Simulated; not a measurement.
**GeMo: one candidate of a structure search**

Where does this trial cell of GeMo go when cell and atoms are let free?

Computed with an electronic-structure code (DFT PBE, scalar-relativistic, plane waves, PAW, unless a step's input says otherwise).

**1. The system as given**

Symmetry: R-3m, No. 166, trigonal system. Conventional cell: a = 3.558 Å, b = 3.558 Å, c = 9.580 Å, α = 90.00°, β = 90.00°, γ = 120.00°. Ge (site symmetry -3m) is surrounded by 6 Mo at 2.60 Å. Mo (site symmetry -3m) has 6 Ge at 2.60 Å as nearest neighbours.

Structure file:

```
CELL_PARAMETERS angstrom
1.77920 1.02722 3.19318
-1.77920 1.02722 3.19318
0.00000 -2.05444 3.19318
ATOMIC_POSITIONS crystal
Ge 0.50000 0.50000 0.50000
Mo 0.00000 0.00000 0.00000
```

The cell is invented: species swapped into a database cell of SbAs (R-3m, No. 166), with Ge on the Sb sites and Mo on the As sites. Its size is a rough estimate.

**2. The guess as it stands, on a coarse mesh**

input.yaml reads:

```yaml
crystal:
  lattice:
    - [1.77920146, 1.02722244, 3.19317659]
    - [-1.77920146, 1.02722244, 3.19317659]
    - [0.0, -2.05444488, 3.19317659]
  atoms:
    - { symbol: Ge, position: [0.5, 0.5, 0.5] }
    - { symbol: Mo, position: [0.0, 0.0, 0.0] }
basis:
  ecutwfc: 420
kpoints:
  mp_grid: { grid: [6, 6, 6] }
hamiltonian:
  xc: pbe
scf:
  occupations: { method: gaussian, width: 0.1 }
  lower_state_search: "off"
output:
  forces: true
  stress: true
  eigenvalues: true
```

The run is started by

```
$ dft run input.yaml --threads 1 --pin off --max-ram 2560MiB --backend cpu --events-out ev --progress --plain --runs-dir out
```

The session goes on with these runs: coarse relaxation; spin check on a coarse mesh; full relaxation.

**Question.** What will these runs give? Wanted: conventional cell; volume; energy over the elements; gap on the mesh.

**Answer**, as computed:

| quantity | value |
| --- | --- |
| symmetry at the end (tolerance 0.05 Å) | space group R-3m (No. 166) |
| conventional cell | a = 2.989 Å, b = 2.989 Å, c = 12.207 Å, α = 90.00°, β = 90.00°, γ = 120.00° |
| volume | 15.74 Å³/atom |
| energy over the elements | +0.16 eV/atom |
| gap on the mesh | none (metal) |

In words: The space group R-3m (No. 166) is kept, and the volume per atom shrinks by 10.1 % from the first guess. With a positive formation energy it can't be a ground state. No finished test with a distortion of lower symmetry is shown, so the end may be a saddle point. Other magnetic orders were not searched.

Wall time of the runs with 2 atoms in the input, where recorded: PBE single point (2 runs), 0.6 to 1.7 s each; PBE cell relaxation (2 runs), 7.3 to 72 s each. They ran on one thread of AMD EPYC 9R45 (Zen 5). Each time covers all that its run computed. The hosts were shared, and the program was a development build.
